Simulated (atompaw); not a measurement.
# Nickel: generating and testing a PAW (atompaw) potential

Do these settings give a usable potential? It is generated, then checked for scattering, ghosts and hardness.

Method: atompaw 4.2.0.5, PBE, scalar-relativistic.

**1. Starting point**

The settings as typed:

```
element                 : nickel (Ni, Z = 28)
type                    : PAW
frozen core             : [Ar]
valence charge          : 10
reference configuration : 3d8 4s2 4p0
partial waves           : 4s (bound): rc 2.30 bohr; 4s channel at 0.2 Ry: rc 2.30 bohr; 4p (bound, empty): rc 2.20 bohr; 4p channel at 0.2 Ry: rc 2.20 bohr; 3d (bound): rc 0.90 bohr; 3d channel at 0.05 Ry: rc 0.90 bohr
local potential         : troulliermartins scheme with l = 3 at 0 Ry, radius 1.65 bohr
core correction         : smooth core density matched at 2.20 bohr
augmentation charge     : sinc compensation charge, radius 2.30 bohr; PAW radius 2.30 bohr; waves and projectors: custom polynom vanderbiltortho
```

The outer shells as boxes (Hund's rule for the drawing; the calculation is spin-unpolarised):

```
[Ar] core
3d [↑↓][↑↓][↑↓][↑ ][↑ ]
4s [↑↓]
4p [  ][  ][  ]
```

An earlier all-electron run gives the scale for the radii.

All-electron outer shells of the reference configuration (PBE, scalar-relativistic, ld1.x):

```json
{"shell": "3s", "level (eV)": "-111.06", "outermost node (bohr)": "0.30", "outermost maximum (bohr)": "0.64"}
{"shell": "3p", "level (eV)": "-71.39", "outermost node (bohr)": "0.27", "outermost maximum (bohr)": "0.65"}
{"shell": "3d", "level (eV)": "-8.87", "outermost node (bohr)": "–", "outermost maximum (bohr)": "0.63"}
{"shell": "4s", "level (eV)": "-5.64", "outermost node (bohr)": "0.92", "outermost maximum (bohr)": "2.24"}
{"shell": "4p", "level (eV)": "-1.22", "outermost node (bohr)": "1.00", "outermost maximum (bohr)": "3.17"}
```

**2. Generating the potential**

The input, Ni.input:

```
Ni 28
GGA-PBE scalarrelativistic loggrid 1500 logderivrange -3 5 201
4 4 3 0 0 0
4 1 0
3 2 8
0 0 0
c
c
c
v
c
c
v
v
2
2.30 2.30 1.65 2.20
y
0.2
n
y
0.2
n
y
0.05
n
custom polynom vanderbiltortho sinc
3 0 troulliermartins
2.30
2.30
2.20
2.20
0.90
0.90
PWSCFOUT
UPFDX 0.0125d0 UPFXMIN -7.d0 UPFZMESH 28.d0
END
```

The run is started by

```console
$ atompaw < Ni.input > Ni.log
```

What the program wrote to the file Ni (summary file):

```text
 Completed calculations for Ni (AE)

 Exchange-correlation type: GGA, Perdew-Burke-Ernzerhof

 Radial integration grid is logarithmic 
 r0 =   2.9784097E-04 h =   8.3395472E-03   n =      1500 rmax =   8.0000000E+01

 Scalar relativistic calculation

 AEatom converged in  44 iterations
   nz     =  28.00
   delta  =       6.976683904586E-17

 All Electron Orbital energies:         
  n  l      occupancy      energy
  1  0      2.0000000E+00 -6.0358607E+02
  2  0      2.0000000E+00 -7.2163318E+01
  3  0      2.0000000E+00 -8.1627107E+00
  4  0      2.0000000E+00 -4.1475541E-01
  2  1      6.0000000E+00 -6.2083048E+01
  3  1      6.0000000E+00 -5.2469208E+00
  4  1      0.0000000E+00 -9.0035740E-02
  3  2      8.0000000E+00 -6.5223644E-01

 Total energy
   Total                    :    -3041.07438344092498

 ---
 Completed calculations for Ni (SC)

 Exchange-correlation type: GGA, Perdew-Burke-Ernzerhof

 Radial integration grid is logarithmic 
 r0 =   2.9784097E-04 h =   8.3395472E-03   n =      1500 rmax =   8.0000000E+01

 Scalar relativistic calculation

 SCatom converged in   2 iterations
   nz     =  28.00
   delta  =       7.443114027804E-17

 Valence Electron Orbital energies:         
  n  l      occupancy      energy
   4  0      2.0000000E+00 -4.1475541E-01
   4  1      0.0000000E+00 -9.0035740E-02
   3  2      8.0000000E+00 -6.5223644E-01

 Total energy
   Total                    :    -3041.07438344444563
   Valence                  :     -185.18230023574358

 PAW parameters: 
       lmax =            2
         rc =    2.3108003180996577     
        irc =         1075
   rc_shape =    2.3108003180996577     
    rc_vloc =    1.6552648040048541     
    rc_core =    2.2164142749100937     
   Vloc: Norm-conserving Troullier-Martins with l= 3;e=   0.0000E+00
   Projector type: polynomial pseudization + Vanderbilt ortho.
   Sinc^2 compensation charge shape zeroed at rc

 Number of basis functions     6
 No.   n  nodes  l      Energy         Cp coeff         Occ
  1    4    3    0   -0.4147554E+00  0.7980342E+03  0.2000000E+01
  2  999    4    0    0.2000000E+00  0.1401606E+03  0.0000000E+00
  3    4    2    1   -0.9003574E-01  0.1699530E+05  0.0000000E+00
  4  999    3    1    0.2000000E+00  0.2443925E+04  0.0000000E+00
  5    3    0    2   -0.6522364E+00  0.3607770E+03  0.8000000E+01
  6  999    1    2    0.5000000E-01  0.2045527E+03  0.0000000E+00

 Eigenvalues of overlap operator (in the basis of projectors):
    1        6.43621473E-02
    2        1.20761012E+00
    3        2.53935341E+00
    4        1.60993207E+03
    5        3.03271739E+03
    6        2.25669625E+05

 Orbital leakage outside PAW augmentation regions
   orb  is_core?  %out_of_sphere
   1 0    T           0.00
   2 0    T           0.00
   3 0    T           0.02
   4 0    F          62.53
   2 1    T           0.00
   3 1    T           0.09
   4 1    F          87.78
   3 2    F           4.03

 Summary of PAW energies
   Total valence energy     :   -185.18230520344520
   Smooth energy            :     35.81102905670203
   One center               :   -220.99333426014721
   Smooth kinetic           :     82.73857553063715
   Vloc energy              :    -37.85981592653908
   Smooth exch-corr         :    -10.19402716321712
   One-center xc            :   -116.26036786883915
```

Wall time 7.6 s (1 thread of Intel Xeon Platinum 8375C at 2.90GHz, shared host).

All-electron and pseudo partial waves u(r) = r·R(r), from the program's wave files:

```csv
r (bohr),4p AE,4p PS
0.088,0.0843,0.0007
0.177,0.0794,0.0028
0.265,0.0003,0.0064
0.354,-0.0835,0.0117
0.442,-0.1396,0.0185
0.531,-0.1639,0.0273
0.619,-0.1608,0.0378
0.708,-0.1380,0.0506
0.796,-0.1031,0.0652
0.885,-0.0607,0.0822
0.973,-0.0155,0.1010
1.062,0.0308,0.1220
1.150,0.0757,0.1445
1.238,0.1187,0.1686
1.327,0.1597,0.1941
1.415,0.1975,0.2200
1.504,0.2328,0.2465
1.592,0.2648,0.2726
1.681,0.2944,0.2983
1.769,0.3209,0.3226
1.858,0.3452,0.3458
1.946,0.3667,0.3669
2.035,0.3863,0.3863
2.123,0.4034,0.4034
2.212,0.4188,0.4188
2.300,0.4321,0.4321
```

**3. Does it scatter like the atom?**

Taken from the files of the generation run. The phase is arctan(r·u′/u) with u = r·R, unwrapped, with energies in Ry. A pole is an energy at which the radial function vanishes at the test radius. The pseudo phase is shifted by a multiple of π to meet the all-electron one at the reference energy. Levels narrower than the energy grid can be missing from the poles. The last column is the largest difference on the grid between −1 and +1 Ry.

```tsv
channel	radius (bohr)	reference (Ry)	poles AE	poles PS	window around the reference with phases within 0.05 rad (Ry)	largest difference near zero (rad)
s	2.31	-0.41	2.10	2.10	the whole range	0.000
p	2.31	-0.09	3.29	3.32	the whole range	0.000
d	2.31	-0.65	-0.50	-0.50	the whole range	0.000
```

Phases (rad) along the scan:

```csv
E (Ry),p AE,p PS,d AE,d PS
-3.00,1.305,1.310,1.329,1.329
-2.52,1.277,1.279,1.307,1.307
-2.04,1.240,1.240,1.276,1.276
-1.56,1.187,1.187,1.223,1.223
-1.08,1.105,1.105,1.073,1.073
-0.60,0.962,0.962,-1.353,-1.353
-0.12,0.664,0.664,-1.800,-1.800
0.36,-0.009,-0.009,-1.921,-1.921
0.84,-0.797,-0.797,-2.051,-2.051
1.32,-1.178,-1.178,-2.267,-2.267
1.80,-1.354,-1.353,-2.735,-2.735
2.28,-1.453,-1.452,-3.566,-3.565
2.76,-1.518,-1.516,-4.137,-4.137
3.24,-1.566,-1.564,-4.390,-4.390
3.72,-1.606,-1.603,-4.521,-4.520
4.20,-1.643,-1.638,-4.600,-4.600
4.68,-1.679,-1.672,-4.656,-4.655
```

**4. Cutoff and ghost test in a Bessel basis**

A separate test, outside the generator: the pseudo-atom's Hamiltonian at the reference potential is diagonalised in spherical Bessel functions j_l(qr) that vanish at 20 bohr, with q² up to the cutoff.

All-electron valence levels (Ry): 4s -0.4148, 4p -0.0900, 3d -0.6522. The lowest levels of each channel (Ry) by cutoff; the last column sums, over occupied levels, occupation times the distance from the level at 400 Ry. A positive value at high cutoff is not a bound level.

```csv
cutoff (Ry),s #1,s #2,p #1,p #2,d #1,f #1,Σ f·Δε (mRy)
8,-0.4147,0.0041,-0.0899,0.0491,0.0619,0.1128,5712.8
15,-21.1775,-0.4147,-0.6751,-0.0900,0.0616,0.1128,5710.4
25,-39.6473,-0.4148,-3.1396,-0.0900,0.0610,0.1128,5706.0
40,-40.2808,-0.4148,-3.5047,-0.0900,0.0541,0.1128,5650.7
55,-40.9339,-0.4148,-3.5192,-0.0900,-0.2381,0.1128,3312.6
90,-41.0970,-0.4148,-3.5204,-0.0900,-0.6228,0.1128,235.2
120,-41.0977,-0.4148,-3.5206,-0.0900,-0.6489,0.1128,26.9
180,-41.0979,-0.4148,-3.5206,-0.0900,-0.6511,0.1128,8.8
260,-41.0980,-0.4148,-3.5206,-0.0900,-0.6521,0.1128,1.3
300,-41.0980,-0.4148,-3.5206,-0.0900,-0.6521,0.1128,0.6
400,-41.0980,-0.4148,-3.5206,-0.0900,-0.6522,0.1128,0.0
```

The sum stays within 10 mRy from 180 Ry and within 1 mRy from 300 Ry. The sum leaves out empty levels, which can need more. Ghost test: ghost states, bound below the all-electron valence or empty levels of the same l: s at -559.2 eV, p at -47.9 eV.

**5. What came out**

| quantity | value |
| --- | --- |
| cutoffs for 10 and 1 mRy, occupied levels | 180 Ry and 300 Ry |
| bound ghosts | s at -559.17 eV, p at -47.90 eV |
| largest phase difference near zero energy, channels read | 0.000 rad |
| lowest eigenvalue of the overlap (Bessel basis) | 0.032 (s) |
| share of valence orbitals outside the PAW sphere | 4s 63 %, 4p 88 %, 3d 4 % |
| UPF file | written |

What this shows: A bound ghost (s, p) makes it unfit for use: electrons can fall into a state that the atom doesn't have. It counts as very hard, with 180 Ry needed at the looser tolerance. The slowest occupied level is 3d: taken alone it needs 200 Ry to come within 1 mRy, against 6 Ry or less for 4s. Near zero energy the phases of the channels with partial waves agree within 0.001 rad. These are tests on the free atom; a crystal test is still owed.
